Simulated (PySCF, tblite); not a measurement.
# C₄H₆O₃: Lewis adducts

Aim: compute the Lewis adducts of C₄H₆O₃ (`CO[C@@H]1OCC1=O`).

Programs: tblite 0.8.0 and PySCF 2.14.0, with routines of our own; each step states its level. All values are computed. Atoms count from 0.

## 1. The starting structure

13 atoms, charge 0, multiplicity 1; geometry from: start built from the parent or by distance geometry.

## 2. Geometry optimisation with GFN2-xTB

The job: settings as JSON, then the geometry in Å.

```
{"job": {"kind": "relax", "xc": "GFN2-xTB", "basis": "xTB"}, "charge": 0, "multiplicity": 1}
C     -2.114800    -0.135000     0.201900
O     -1.026000    -0.472300    -0.620700
C      0.150400     0.370900    -0.470800
O      1.280900    -0.078400    -1.237600
C      2.076200    -0.376900    -0.031200
C      0.951400     0.215800     0.798500
O      0.806200     0.457100     1.976400
H     -1.874500    -0.234400     1.271500
H     -2.427900     0.894200     0.000600
H     -2.969200    -0.801300    -0.031300
H     -0.102800     1.414800    -0.733900
H      2.240400    -1.448400     0.097900
H      3.001000     0.194900    -0.014000
```

On the command line:

```sh
> OMP_NUM_THREADS=1 python redox_run.py task.json out
```

The driver reads the jobs from task.json and runs them one after another.

Output:

```text
step      E/eV     max force
  0    -646.48649    1.880
  1    -646.54529    2.710
  2    -646.59350    0.536
  3    -646.60851    0.446
  4    -646.63275    0.303
  5    -646.63896    0.197
  6    -646.64435    0.171
  7    -646.64768    0.150
  8    -646.65001    0.100
  9    -646.65105    0.071
 10    -646.65180    0.066
 11    -646.65236    0.071
 12    -646.65277    0.054
 13    -646.65307    0.051
 14    -646.65334    0.047
 15    -646.65360    0.042
 16    -646.65385    0.043
 17    -646.65410    0.041
 18    -646.65437    0.060
 19    -646.65465    0.057
 20    -646.65492    0.053
 21    -646.65517    0.046
 22    -646.65539    0.038
 23    -646.65558    0.039
 24    -646.65575    0.040
 25    -646.65590    0.030
 26    -646.65602    0.033
 27    -646.65615    0.034
 28    -646.65631    0.036
 29    -646.65655    0.043
 30    -646.65685    0.045
 31    -646.65711    0.037
 32    -646.65730    0.035
 33    -646.65746    0.034
 34    -646.65767    0.040
 35    -646.65796    0.045
 36    -646.65833    0.056
 37    -646.65877    0.053
 38    -646.65922    0.054
 39    -646.65970    0.064
 40    -646.66017    0.062
 41    -646.66059    0.064
 42    -646.66089    0.051
 43    -646.66110    0.027
 44    -646.66122    0.021
 45    -646.66129    0.017
 46    -646.66134    0.020
 47    -646.66137    0.017
 48    -646.66139    0.014
 49    -646.66142    0.012
 50    -646.66145    0.015
 51    -646.66149    0.017
 52    -646.66155    0.019
 53    -646.66161    0.022
 54    -646.66167    0.021
 55    -646.66173    0.022
 56    -646.66178    0.020
 57    -646.66182    0.016
 58    -646.66185    0.013
 59    -646.66187    0.016
 60    -646.66192    0.020
 61    -646.66199    0.027
 62    -646.66209    0.026
 63    -646.66220    0.023
 64    -646.66228    0.027
 65    -646.66234    0.024
 66    -646.66238    0.017
 67    -646.66241    0.012
 68    -646.66243    0.010
 69    -646.66244    0.008
```

Step by step: (not every step is listed)

```csv
step,energy from step 0 (eV),largest force (eV/Å)
0,0.0000,1.8801
1,-0.0588,2.7096
2,-0.1070,0.5359
3,-0.1220,0.4461
4,-0.1463,0.3029
5,-0.1525,0.1967
6,-0.1579,0.1711
7,-0.1612,0.1498
8,-0.1635,0.1000
13,-0.1666,0.0509
18,-0.1679,0.0595
23,-0.1691,0.0392
28,-0.1698,0.0362
33,-0.1710,0.0342
38,-0.1727,0.0536
43,-0.1746,0.0271
48,-0.1749,0.0139
53,-0.1751,0.0224
58,-0.1754,0.0130
63,-0.1757,0.0231
64,-0.1758,0.0272
65,-0.1758,0.0238
66,-0.1759,0.0175
67,-0.1759,0.0124
68,-0.1759,0.0103
69,-0.1759,0.0075
```

Distances of close pairs at the start and the end, largest changes first:

```csv
bond,before (Å),after (Å),change (Å)
O1–C2,1.455,1.389,-0.066
O3–C4,1.475,1.434,-0.041
C2–C5,1.509,1.537,+0.028
C2–O3,1.438,1.417,-0.021
C0–H9,1.108,1.087,-0.021
C5–O6,1.211,1.191,-0.020
C4–C5,1.518,1.510,-0.008
C0–H7,1.101,1.094,-0.006
```

The final coordinates are the input of the step that follows.

## 3. Infrared spectrum with GFN2-xTB

The job: settings as JSON, then the geometry in Å.

```
{"job": {"kind": "ir", "xc": "GFN2-xTB", "basis": "xTB"}, "charge": 0, "multiplicity": 1}
C     -2.133277    -0.071061     0.159482
O     -0.969419    -0.545844    -0.482440
C      0.117449     0.313010    -0.376556
O      1.198556    -0.108103    -1.190068
C      2.076736    -0.339736    -0.080276
C      1.000551     0.132277     0.868399
O      0.875490     0.272247     2.044947
H     -1.978069     0.037141     1.237455
H     -2.446612     0.892862    -0.258023
H     -2.899178    -0.820039    -0.027282
H     -0.179540     1.357646    -0.586682
H      2.348822    -1.393964     0.022426
H      2.979715     0.274537    -0.124021
```

Output:

```text
mode    cm-1     km/mol
  1      52.5      6.94
  2     106.9     17.38
  3     153.7      1.31
  4     228.0      5.35
  5     293.6      4.55
  6     418.6      9.17
  7     468.9      9.85
  8     549.6     17.51
  9     726.9      3.81
 10     802.3     26.69
 11     951.6      3.89
 12     992.6     33.80
 13    1033.7     41.55
 14    1043.3     86.98
 15    1068.6     29.62
 16    1075.0     51.75
 17    1122.8    110.96
 18    1132.3     30.15
 19    1164.5     26.81
 20    1181.6     30.59
 21    1203.6      5.39
 22    1283.1     14.36
 23    1399.5      0.09
 24    1401.4     18.11
 25    1459.7     10.11
 26    1478.1      5.77
 27    1888.4    382.32
 28    2786.9     56.07
 29    2917.6     42.08
 30    2931.0      5.31
 31    2945.8     28.91
 32    2947.9      9.59
 33    3037.4      6.78
ZPE 252.696  H(298)-E 274.120  G(298)-E 170.271 kJ/mol  S 348.31 J/(mol K)
```

Hardware: 1 thread of Intel Xeon at 2.50GHz, shared host.

The strongest bands and the atoms that carry them (share of the mass-weighted mode):

```csv
cm⁻¹,km/mol,atoms
993,33.8,"C5 24 %, C2 22 %, H9 11 %"
1034,41.5,"C5 25 %, C4 19 %, H10 11 %"
1043,87.0,"C4 29 %, O3 29 %, C0 10 %"
1075,51.8,"H11 24 %, O3 18 %, C2 18 %, H12 17 %"
1123,111.0,"O1 27 %, C2 21 %, C0 17 %, H8 16 %"
1888,382.3,"C5 65 %, O6 34 %"
2787,56.1,H10 94 %
2918,42.1,H8 85 %
```

## 4. Single point (C4H6O3): B3LYP-D3(BJ)/ma-def2-SVP

Geometry: GFN2-xTB.

Settings changed since step 3:

```diff
@@ -1,2 +1,2 @@
-{"job": {"kind": "ir", "xc": "GFN2-xTB", "basis": "xTB"}, "charge": 0, "multiplicity": 1}
+{"job": {"kind": "sp", "xc": "B3LYP", "basis": "ma-def2-SVP", "d3": "d3bj", "grid": 2}, "charge": 0, "multiplicity": 1}
 C     -2.133277    -0.071061     0.159482
```

Output:

```text
coarse grid: 11328 points
cycle   1  E = -381.0967776758  dE =  1.212e+00  |g| = 1.034e+00  |ddm| = 4.185e+00
cycle   2  E = -380.3811310813  dE =  7.156e-01  |g| = 2.187e+00  |ddm| = 3.913e+00
cycle   3  E = -381.2910602848  dE = -9.099e-01  |g| = 2.329e-01  |ddm| = 2.705e+00
cycle   4  E = -381.2987961449  dE = -7.736e-03  |g| = 1.395e-01  |ddm| = 4.226e-01
cycle   5  E = -381.3023494301  dE = -3.553e-03  |g| = 1.926e-02  |ddm| = 1.391e-01
cycle   6  E = -381.3024308814  dE = -8.145e-05  |g| = 6.424e-03  |ddm| = 2.775e-02
cycle   7  E = -381.3024390236  dE = -8.142e-06  |g| = 1.710e-03  |ddm| = 8.049e-03
final grid: 110688 points
cycle   8  E = -381.3878564354  dE = -3.044e-05  |g| = 8.009e-03  |ddm| = 5.781e-02
cycle   9  E = -381.3878257036  dE =  3.073e-05  |g| = 1.501e-02  |ddm| = 2.072e-02
cycle  10  E = -381.3878687169  dE = -4.301e-05  |g| = 2.032e-03  |ddm| = 1.454e-02
cycle  11  E = -381.3878695297  dE = -8.128e-07  |g| = 3.476e-04  |ddm| = 2.003e-03
cycle  12  E = -381.3878695499  dE = -2.015e-08  |g| = 1.426e-04  |ddm| = 5.868e-04
cycle  13  E = -381.3878695540  dE = -4.136e-09  |g| = 2.295e-05  |ddm| = 1.644e-04
converged SCF energy = -381.3878695540
```

Wall time 35 s (1 thread of Intel Xeon at 2.50GHz, shared host); peak memory 0.57 GiB.

Orbitals, density, ELF and potential are computed afterwards from the orbital file.

Frontier orbitals at B3LYP/ma-def2-SVP, with the share of their density that lies nearest to each atom:

```csv
orbital,energy (eV),lies on
HOMO,-7.17,"O1, O6 about 28 % each; C2, C4, C5 about 9 % each"
LUMO,-1.77,C5 45 %; O6 30 %
```

ELF in a plane through or near 5 of the atoms.

Ten even steps from '0' (0.00) to '9' (1.00):
```
0000000000000000000000000000
0000000000000000000000000000
0000000000111000000000000000
0000000014554320000000000000
0000000046888762000000000000
0000000046976873017850000000
0000000002677740089994000000
0000000013435310199993000000
0000256458693630189961000000
0000799868859961145552000000
0001899943314315346796100000
0000699745766216425896100000
0000143126767433311364000000
0000000047985110110011000000
0000000036773000000000000000
0000000013431000000000000000
0000000000000000000000000000
0000000000000000000000000000
0000000000000000000000000000
0000000000000000000000000000
```
The map spans 11.1 Å across and 9.1 Å up, centred on the molecule. Atoms in the plane (x, y in Å): C2 (-0.1, -0.5), C5 (-1.0, 0.8), O6 (-0.8, 2.0), H7 (2.0, 1.1), H12 (-3.0, -0.2).

On the surface of density 0.002 e/bohr³ the electrostatic potential runs from -1.48 V near O3 to 1.43 V near C5.

## 5. Relaxing the molecule with GFN2-xTB

This step treats C₄H₇O₃−, `CO[C@@H]1OC[C@H]1[O-]`.

The job: settings as JSON, then the geometry in Å.

```
{"job": {"kind": "relax", "xc": "GFN2-xTB", "basis": "xTB"}, "charge": -1, "multiplicity": 1}
C     -2.117000    -0.077200     0.154200
O     -0.980100    -0.537200    -0.505500
C      0.134900     0.305400    -0.373400
O      1.196100    -0.093500    -1.210700
C      2.073500    -0.343600    -0.068900
C      0.989600     0.130600     0.859600
O      0.875900     0.278100     2.033900
H     -1.966600     0.046200     1.242500
H     -2.437600     0.886000    -0.259300
H     -2.908500    -0.822700    -0.022000
H     -0.186500     1.353700    -0.593600
H      2.340400    -1.400700     0.022300
H      2.968500     0.276900    -0.107400
H      0.600800    -0.887500     0.976700
```

Output:

```text
step      E/eV     max force
  0    -663.17567   13.630
  1    -664.61250    7.110
  2    -665.26567    3.736
  3    -665.80311    2.663
  4    -665.92194    1.129
  5    -666.06813    1.028
  6    -666.12179    0.739
  7    -666.16297    0.479
  8    -666.20347    0.693
  9    -666.26874    0.943
 10    -666.31706    0.615
 11    -666.33670    0.395
 12    -666.34481    0.283
 13    -666.34918    0.238
 14    -666.35292    0.225
 15    -666.35430    0.106
 16    -666.35499    0.066
 17    -666.35548    0.084
 18    -666.35593    0.097
 19    -666.35623    0.056
 20    -666.35646    0.039
 21    -666.35670    0.053
 22    -666.35702    0.089
 23    -666.35735    0.082
 24    -666.35762    0.042
 25    -666.35789    0.050
 26    -666.35827    0.073
 27    -666.35880    0.106
 28    -666.35937    0.091
 29    -666.35979    0.053
 30    -666.36007    0.045
 31    -666.36035    0.056
 32    -666.36069    0.066
 33    -666.36106    0.048
 34    -666.36142    0.048
 35    -666.36177    0.056
 36    -666.36211    0.067
 37    -666.36244    0.047
 38    -666.36271    0.036
 39    -666.36293    0.040
 40    -666.36314    0.050
 41    -666.36336    0.052
 42    -666.36359    0.044
 43    -666.36380    0.033
 44    -666.36397    0.036
 45    -666.36410    0.029
 46    -666.36420    0.025
 47    -666.36429    0.027
 48    -666.36438    0.032
 49    -666.36444    0.022
 50    -666.36448    0.013
 51    -666.36452    0.016
 52    -666.36455    0.021
 53    -666.36458    0.016
 54    -666.36460    0.009
```

Hardware: 1 thread of Intel Xeon at 2.50GHz, shared host.

Along the way: (not every step is listed)

```csv
step,energy from step 0 (eV),largest force (eV/Å)
0,0.0000,13.6304
1,-1.4368,7.1105
2,-2.0900,3.7358
3,-2.6274,2.6626
4,-2.7463,1.1290
5,-2.8925,1.0281
6,-2.9461,0.7386
7,-2.9873,0.4792
8,-3.0278,0.6933
12,-3.1691,0.2830
16,-3.1793,0.0664
20,-3.1808,0.0387
24,-3.1820,0.0421
28,-3.1837,0.0907
32,-3.1850,0.0658
36,-3.1864,0.0671
40,-3.1875,0.0497
44,-3.1883,0.0359
48,-3.1887,0.0323
49,-3.1888,0.0221
50,-3.1888,0.0134
51,-3.1889,0.0158
52,-3.1889,0.0214
53,-3.1889,0.0162
54,-3.1889,0.0093
```

Close pairs (by a distance rule), those that changed most:

```csv
bond,before (Å),after (Å),change (Å)
C4–C5,1.504,1.601,+0.097
C5–O6,1.189,1.282,+0.093
C2–C5,1.510,1.590,+0.079
C5–H13,1.096,1.141,+0.044
O3–C4,1.462,1.434,-0.028
O1–C2,1.404,1.418,+0.015
C0–H7,1.106,1.094,-0.011
C0–H9,1.101,1.091,-0.010
```

The end geometry stands in the next job.

## 6. Harmonic vibrations with GFN2-xTB

The job: settings as JSON, then the geometry in Å.

```
{"job": {"kind": "ir", "xc": "GFN2-xTB", "basis": "xTB"}, "charge": -1, "multiplicity": 1}
C     -2.108613    -0.064923     0.128565
O     -1.081845    -0.421410    -0.753571
C      0.115054     0.262813    -0.420447
O      1.200238    -0.188995    -1.196270
C      2.066256    -0.372377    -0.068371
C      0.845019    -0.125908     0.937175
O      0.928782     0.698682     1.914982
H     -1.779294    -0.146334     1.169088
H     -2.434897     0.971844    -0.047759
H     -2.941146    -0.745806    -0.055750
H     -0.047253     1.352292    -0.547126
H      2.546057    -1.357007    -0.076250
H      2.822946     0.418191    -0.024329
H      0.451908    -1.166582     1.188631
```

Output:

```text
mode    cm-1     km/mol
  1     101.1     14.43
  2     114.6     10.15
  3     153.0      1.13
  4     218.3      1.45
  5     346.7     24.91
  6     382.1      1.33
  7     447.4      2.76
  8     518.5      9.32
  9     698.1     11.96
 10     781.2     34.30
 11     831.7     63.91
 12     966.7     40.45
 13    1013.4     49.45
 14    1036.3     59.52
 15    1086.4     19.31
 16    1108.7    235.77
 17    1122.8     16.81
 18    1140.3      5.42
 19    1165.1     41.54
 20    1184.1     32.04
 21    1201.9     24.26
 22    1229.2     64.56
 23    1318.4     37.91
 24    1324.1     71.29
 25    1400.0      0.23
 26    1410.8    450.19
 27    1468.3     17.97
 28    1468.7      2.09
 29    1499.4      2.21
 30    2340.2    423.49
 31    2744.2    186.58
 32    2845.5    102.78
 33    2879.2    162.59
 34    2909.0    112.86
 35    2941.7     29.19
 36    2977.1     65.26
ZPE 277.379  H(298)-E 298.768  G(298)-E 195.071 kJ/mol  S 347.80 J/(mol K)
```

The strongest bands and the atoms that carry them (share of the mass-weighted mode):

```csv
cm⁻¹,km/mol,atoms
1109,235.8,"C2 39 %, O1 30 %, C0 15 %"
1324,71.3,"H13 62 %, O6 24 %, C5 13 %"
1411,450.2,"C5 52 %, H13 25 %, O6 15 %"
2340,423.5,H13 95 %
2744,186.6,H10 94 %
2846,102.8,H8 91 %
2879,162.6,"H11 78 %, H12 13 %"
2909,112.9,"H12 80 %, H11 16 %"
```

## 7. Single point (C₄H₇O₃−): B3LYP-D3(BJ)/ma-def2-SVP

Geometry: GFN2-xTB.

Settings changed since step 6:

```diff
@@ -1,2 +1,2 @@
-{"job": {"kind": "ir", "xc": "GFN2-xTB", "basis": "xTB"}, "charge": -1, "multiplicity": 1}
+{"job": {"kind": "sp", "xc": "B3LYP", "basis": "ma-def2-SVP", "d3": "d3bj", "grid": 2}, "charge": -1, "multiplicity": 1}
 C     -2.108613    -0.064923     0.128565
```

Output:

```text
coarse grid: 11944 points
cycle   1  E = -381.6475483110  dE =  1.038e+00  |g| = 1.155e+00  |ddm| = 4.241e+00
cycle   2  E = -376.8525398598  dE =  4.795e+00  |g| = 3.222e+00  |ddm| = 3.421e+02
cycle   3  E = -381.7229755696  dE = -4.870e+00  |g| = 9.406e-01  |ddm| = 3.420e+02
cycle   4  E = -381.9122826354  dE = -1.893e-01  |g| = 2.422e-01  |ddm| = 1.473e+00
cycle   5  E = -381.9272409162  dE = -1.496e-02  |g| = 1.214e-01  |ddm| = 1.511e+00
cycle   6  E = -381.9296632844  dE = -2.422e-03  |g| = 4.896e-02  |ddm| = 4.135e-01
cycle   7  E = -381.9301859884  dE = -5.227e-04  |g| = 6.551e-03  |ddm| = 9.975e-02
cycle   8  E = -381.9301963018  dE = -1.031e-05  |g| = 2.217e-03  |ddm| = 1.497e-02
cycle   9  E = -381.9301972730  dE = -9.712e-07  |g| = 6.770e-04  |ddm| = 3.780e-03
final grid: 116064 points
cycle  10  E = -382.0165686364  dE = -4.027e-05  |g| = 6.215e-03  |ddm| = 1.032e-01
cycle  11  E = -382.0165572509  dE =  1.139e-05  |g| = 9.935e-03  |ddm| = 1.779e-02
cycle  12  E = -382.0165763191  dE = -1.907e-05  |g| = 1.137e-03  |ddm| = 1.897e-02
cycle  13  E = -382.0165765772  dE = -2.581e-07  |g| = 2.811e-04  |ddm| = 4.527e-03
cycle  14  E = -382.0165765878  dE = -1.062e-08  |g| = 1.625e-04  |ddm| = 1.989e-03
cycle  15  E = -382.0165765933  dE = -5.507e-09  |g| = 2.391e-05  |ddm| = 3.176e-04
converged SCF energy = -382.0165765933
```

It took 37 s on 1 thread of Intel Xeon at 2.50GHz, shared host; peak memory 0.58 GiB.

## 8. Optimising the geometry with GFN2-xTB

This step treats C5H9O3−, `CO[C@@H]1OC[C@@]1(C)[O-]`.

The job: settings as JSON, then the geometry in Å.

```
{"job": {"kind": "relax", "xc": "GFN2-xTB", "basis": "xTB"}, "charge": -1, "multiplicity": 1}
C     -2.117000    -0.077200     0.154200
O     -0.980100    -0.537200    -0.505500
C      0.134900     0.305400    -0.373400
O      1.196100    -0.093500    -1.210700
C      2.073500    -0.343600    -0.068900
C      0.989600     0.130600     0.859600
O      0.875900     0.278100     2.033900
H     -1.966600     0.046200     1.242500
H     -2.437600     0.886000    -0.259300
H     -2.908500    -0.822700    -0.022000
H     -0.186500     1.353700    -0.593600
H      2.340400    -1.400700     0.022300
H      2.968500     0.276900    -0.107400
C      0.659800    -1.251400     1.424800
H      1.504100    -1.988600     1.494000
H      0.238300    -1.271900     2.525300
H     -0.144400    -1.838500     0.868900
```

Output:

```text
step      E/eV     max force
  0    -745.52264   22.681
  1    -748.99113    8.637
  2    -750.92876    4.259
  3    -751.52634    3.782
  4    -751.93443    2.294
  5    -752.11566    2.009
  6    -752.22249    1.650
  7    -752.32370    0.646
  8    -752.35560    0.675
  9    -752.41570    0.672
 10    -752.43641    0.417
 11    -752.45021    0.306
 12    -752.45973    0.338
 13    -752.47143    0.435
 14    -752.48090    0.302
 15    -752.48689    0.228
 16    -752.49064    0.227
 17    -752.49468    0.251
 18    -752.49907    0.230
 19    -752.50225    0.124
 20    -752.50403    0.083
 21    -752.50541    0.141
 22    -752.50684    0.151
 23    -752.50819    0.104
 24    -752.50929    0.087
 25    -752.51022    0.083
 26    -752.51112    0.105
 27    -752.51195    0.097
 28    -752.51267    0.104
 29    -752.51345    0.109
 30    -752.51462    0.127
 31    -752.51646    0.165
 32    -752.51915    0.208
 33    -752.52277    0.222
 34    -752.52732    0.226
 35    -752.53207    0.204
 36    -752.53700    0.173
 37    -752.54086    0.154
 38    -752.54073    0.259
 39    -752.54283    0.180
 40    -752.54444    0.068
 41    -752.54503    0.060
 42    -752.54628    0.069
 43    -752.54665    0.071
 44    -752.54739    0.046
 45    -752.54769    0.036
 46    -752.54789    0.040
 47    -752.54809    0.044
 48    -752.54832    0.041
 49    -752.54855    0.029
 50    -752.54880    0.039
 51    -752.54904    0.042
 52    -752.54925    0.036
 53    -752.54942    0.027
 54    -752.54954    0.020
 55    -752.54960    0.023
 56    -752.54964    0.021
 57    -752.54969    0.019
 58    -752.54975    0.024
 59    -752.54982    0.025
 60    -752.54987    0.018
 61    -752.54990    0.014
 62    -752.54992    0.010
 63    -752.54994    0.016
 64    -752.54997    0.023
 65    -752.55003    0.024
 66    -752.55012    0.025
 67    -752.55024    0.031
 68    -752.55036    0.030
 69    -752.55049    0.026
 70    -752.55060    0.027
 71    -752.55069    0.024
 72    -752.55076    0.021
 73    -752.55082    0.019
 74    -752.55087    0.015
 75    -752.55091    0.015
 76    -752.55093    0.011
 77    -752.55094    0.008
```

Step by step: (not every step is listed)

```csv
step,energy from step 0 (eV),largest force (eV/Å)
0,0.0000,22.6813
1,-3.4685,8.6372
2,-5.4061,4.2592
3,-6.0037,3.7819
4,-6.4118,2.2943
5,-6.5930,2.0087
6,-6.6998,1.6497
7,-6.8011,0.6457
8,-6.8330,0.6748
14,-6.9583,0.3020
20,-6.9814,0.0830
26,-6.9885,0.1047
32,-6.9965,0.2079
38,-7.0181,0.2589
44,-7.0247,0.0458
50,-7.0262,0.0394
56,-7.0270,0.0206
62,-7.0273,0.0102
68,-7.0277,0.0304
72,-7.0281,0.0211
73,-7.0282,0.0191
74,-7.0282,0.0149
75,-7.0283,0.0153
76,-7.0283,0.0112
77,-7.0283,0.0081
```

Close pairs (by a distance rule), those that changed most:

```csv
bond,before (Å),after (Å),change (Å)
C4–C5,1.504,1.607,+0.103
C5–O6,1.189,1.287,+0.098
C2–C5,1.510,1.604,+0.094
C13–H15,1.179,1.089,-0.090
C13–H16,1.140,1.088,-0.052
C13–H14,1.123,1.089,-0.034
C5–C13,1.529,1.562,+0.033
O3–C4,1.462,1.433,-0.029
```

The end geometry stands in the next job.

## 9. Vibrational analysis with GFN2-xTB

The job: settings as JSON, then the geometry in Å.

```
{"job": {"kind": "ir", "xc": "GFN2-xTB", "basis": "xTB"}, "charge": -1, "multiplicity": 1}
C     -2.167748     0.012919     0.169642
O     -1.110377    -0.499786    -0.585122
C      0.095196     0.201299    -0.323545
O      1.125484    -0.226259    -1.184718
C      2.103036    -0.322606    -0.141526
C      0.972144    -0.117977     0.981336
O      1.109354     0.800793     1.872060
H     -1.927818     0.028622     1.237846
H     -2.413636     1.041587    -0.138510
H     -3.029060    -0.633417    -0.007822
H     -0.094830     1.288038    -0.438384
H      2.641105    -1.276009    -0.173449
H      2.810159     0.512120    -0.190452
C      0.594709    -1.541848     1.501121
H      1.444302    -1.948021     2.048551
H     -0.249956    -1.467223     2.183919
H      0.338208    -2.200704     0.673987
```

Output:

```text
mode    cm-1     km/mol
  1      82.2      9.65
  2     104.8      8.08
  3     139.2      0.22
  4     202.8      0.32
  5     233.6      8.95
  6     242.9      3.32
  7     331.0      3.09
  8     399.2     14.31
  9     415.0      1.80
 10     464.5      2.48
 11     534.3     22.99
 12     675.2      2.46
 13     754.8     34.36
 14     774.4     38.65
 15     829.9     22.59
 16     970.2     22.95
 17    1013.7     47.00
 18    1029.6      3.07
 19    1041.6     64.47
 20    1074.2    104.51
 21    1088.6     49.98
 22    1116.8    207.88
 23    1124.7     37.23
 24    1139.6      0.53
 25    1177.3     33.38
 26    1190.7     11.72
 27    1216.3     82.88
 28    1329.8     41.45
 29    1347.4      4.49
 30    1382.9    427.26
 31    1401.8     22.35
 32    1468.2     12.33
 33    1468.5      1.59
 34    1491.4      2.08
 35    1499.5      4.10
 36    1512.4      2.66
 37    2739.9    176.25
 38    2839.2    103.08
 39    2877.9    138.74
 40    2910.8    113.56
 41    2931.3     35.56
 42    2976.6     62.87
 43    2995.9     92.44
 44    3003.0     64.07
 45    3008.7     63.79
ZPE 350.222  H(298)-E 375.640  G(298)-E 263.853 kJ/mol  S 374.94 J/(mol K)
```

Hardware: 1 thread of Intel Xeon at 2.50GHz, shared host.

Which atoms move in the most intense modes:

```csv
cm⁻¹,km/mol,atoms
1074,104.5,C5 44 %
1117,207.9,"O1 33 %, C2 29 %, C0 17 %"
1383,427.3,"C5 58 %, O6 27 %"
2740,176.2,H10 94 %
2839,103.1,H8 90 %
2878,138.7,"H11 80 %, H12 12 %"
2911,113.6,"H12 82 %, H11 14 %"
2996,92.4,"H14 79 %, H15 12 %"
```

(Part 1 of 2 ends here.)
